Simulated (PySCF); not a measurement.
**CeNF: relaxation and vibrations of the singlet**

Aim: relax CeNF as a singlet from a hand-made bent geometry, check by its vibrations whether the end is a minimum, and collect its spectrum and constants.

The runs use PySCF 2.14.0; B3LYP, basis Ce def2-SVP with ECP28, N def2-SVP, F def2-SVP, scalar-relativistic core potentials, no spin–orbit coupling, density fitting.

## 1. The starting structure

3 atoms, charge 0, spin multiplicity 1.

Bond lengths: Ce1–N2 1.970 Å, Ce1–F3 2.270 Å. Angles: N2–Ce1–F3 110.0°.

Coordinates in bohr (charge 0 multiplicity 1):
```
Ce   -0.1391    0.0000   -0.4433
N    -3.1886    0.0000    1.6919
F     3.3748    0.0000    2.0172
```

## 2. Relaxation: bent start, singlet

The steps below are one call of a driver around PySCF. For each, scf.py gives the equivalent set-up of the SCF; relaxations use the driver's own optimiser. Before each start the driver seeks the lowest SCF state from one or more starting densities and follows internal instabilities, so scf.py alone need not reach the same state.

The program finds Cs symmetry in the start, which this walk keeps.

scf.py reads:

```python
from pyscf import gto, scf, dft
mol = gto.M(atom='''
Ce    -0.073628     0.000000    -0.234565
N     -1.687328     0.000000     0.895335
F      1.785872     0.000000     1.067435''',
    basis={'Ce': 'def2-SVP', 'N': 'def2-SVP', 'F': 'def2-SVP'},
    ecp={'Ce': 'def2-SVP'},
    charge=0, spin=0)
mf = dft.RKS(mol, xc='B3LYP')
mf.grids.atom_grid = (50, 194)
aux = {'Ce': 'def2-universal-JKFIT', 'N': 'def2-universal-JKFIT', 'F': 'def2-universal-JKFIT'}
mf = mf.density_fit(auxbasis=aux)
mf.kernel()
```

Steps of the walk:

| step | energy (Eh) | change (kJ/mol) | largest symmetric gradient (Eh/bohr) |
| --- | --- | --- | --- |
| 0 | -629.579429 | 0.00 | 0.12237 |
| 1 | -629.627443 | -126.06 | 0.05555 |
| 2 | -629.630248 | -133.42 | 0.06896 |
| 3 | -629.635250 | -146.56 | 0.00883 |
| 4 | -629.635516 | -147.26 | 0.00358 |
| 5 | -629.635827 | -148.07 | 0.00259 |
| 6 | -629.636086 | -148.75 | 0.00026 |
| 7 | -629.636121 | -148.84 | 0.00059 |
| 8 | -629.636118 | -148.84 | 0.00021 |

The walk ran for 16 s (4 threads, shared host).

End point (Cs, 8 steps, 148.8 kJ/mol gained): Ce–F 2.089 Å, Ce–N 1.712 Å; F–Ce–N 129.5°.

## 3. Hessian and properties

On the finer grid the gradient is checked again; gradients at displacements of ±0.01 bohr then give force constants and infrared intensities.

scf.py: that of step 2 with these lines changed.

```diff
@@ -3,3 +3,3 @@
-Ce    -0.073628     0.000000    -0.234565
-N     -1.687328     0.000000     0.895335
-F      1.785872     0.000000     1.067435''',
+Ce    -0.079608     0.000000    -0.190059
+N     -1.614471     0.000000     0.568246
+F      1.770695     0.000000     0.773880''',
@@ -10 +10 @@
-mf.grids.atom_grid = (50, 194)
+mf.grids.atom_grid = (75, 302)
```

The driver hands on the density of the step before, so the log starts near convergence.

SCF at the final geometry:

```text
init E= -629.636178212509
  HOMO = -0.203597097067767  LUMO = -0.0722564061234295  gap/eV = 3.57396
cycle= 1 E= -629.636178209591  delta_E= 2.92e-09  |g|= 0.000144  |ddm|= 9.65e-05
  HOMO = -0.203599852518121  LUMO = -0.0722650666930662  gap/eV = 3.57380
cycle= 2 E= -629.636178153293  delta_E= 5.63e-08  |g|= 0.000625  |ddm|= 0.000386
  HOMO = -0.203595938322611  LUMO = -0.07225798594839  gap/eV = 3.57389
cycle= 3 E= -629.636178212331  delta_E= -5.9e-08  |g|= 5.86e-05  |ddm|= 0.000324
  HOMO = -0.203596274132913  LUMO = -0.0722580574310441  gap/eV = 3.57389
cycle= 4 E= -629.636178212862  delta_E= -5.31e-10  |g|= 5.53e-06  |ddm|= 3.47e-05
  HOMO = -0.203596801458804  LUMO = -0.072258062438204  gap/eV = 3.57391
cycle= 5 E= -629.636178212869  delta_E= -6.82e-12  |g|= 7.73e-07  |ddm|= 4.42e-06
  HOMO = -0.203596688462397  LUMO = -0.0722580790748294  gap/eV = 3.57391
Extra cycle  E= -629.63617821287  delta_E= -9.09e-13  |g|= 1.6e-06  |ddm|= 3.22e-06
converged SCF energy = -629.63617821287
```

The whole step took 36 s.

Geometry: Cs; Ce–F 2.086 Å, Ce–N 1.712 Å; F–Ce–N 126.2°.

Harmonic modes (main isotopes):

```csv
symmetry,ω (cm⁻¹),IR (km/mol),μ (u),type
a',98,50.8,17.42,bend
a',540,145,21.20,stretch
a',1023,155,15.21,stretch
```

No imaginary mode, so this is a minimum.

Properties at this point:

* Dipole moment: 5.45 D
* Highest occupied level: -5.54 eV
* Lowest empty level: -1.97 eV
* Rotational constants: 0.9417, 0.1687, 0.1431 cm⁻¹
* Zero-point energy: 9.9 kJ/mol
* Principal polarisabilities: 26.3, 31.0, 47.8 bohr³
* Principal traceless quadrupole moments about the centre of mass: -17.31, 6.20, 11.11 D Å
* Entropy at 298.15 K and 1 bar: 290.0 J/(mol K)
* Heat capacity Cp at 298.15 K: 47.8 J/(mol K)
* Enthalpy at 298.15 K above 0 K: 12.46 kJ/mol
* Rotational symmetry number: 1

Charges (e) and bond orders:

```json
{"atom": "Ce1", "Mulliken": "0.70", "Löwdin": "0.27", "polar tensor": "1.78", "Mayer order to Ce1": "–"}
{"atom": "N2", "Mulliken": "-0.29", "Löwdin": "-0.05", "polar tensor": "-1.01", "Mayer order to Ce1": "3.05"}
{"atom": "F3", "Mulliken": "-0.41", "Löwdin": "-0.21", "polar tensor": "-0.77", "Mayer order to Ce1": "1.01"}
```

Outer orbital energies (eV). occupied: -22.27, -13.83, -9.96, -9.91, -9.82, -6.45, -6.24, -5.54; empty: -1.97, -1.46, -1.46, -1.25.

Mulliken populations on Ce1 (outside its core potential): s 4.11, p 12.08, d 11.92, f 1.16.

## 4. Would spin polarisation lower it?

At the lowest minimum the closed shell is tested against spin polarisation, on the (50, 194) grid. It is stable.

## 5. Summary of results

| quantity | value |
| --- | --- |
| minimum | singlet, Cs |
| geometry | Ce–F 2.086 Å, Ce–N 1.712 Å; F–Ce–N 126.2° |
| wavenumbers (cm⁻¹) | 98 (a'), 540 (a'), 1023 (a') |
| dipole moment | 5.45 D |
| highest occupied, lowest empty level | -5.54, -1.97 eV |
| polar-tensor charge of Ce1 | +1.78 e |
| zero-point energy | 9.9 kJ/mol |
| entropy at 298.15 K | 290.0 J/(mol K) |

**Reading.** The molecule stays Cs, as typed, and the end point is a minimum. In the infrared the band at 1023 cm⁻¹ (a', stretch) leads. With 5.4 D the molecule is strongly polar. Only this shape and spin were tried, so other structures or states may lie lower. Spin–orbit coupling is left out.

The search up to here took 2.2 min.
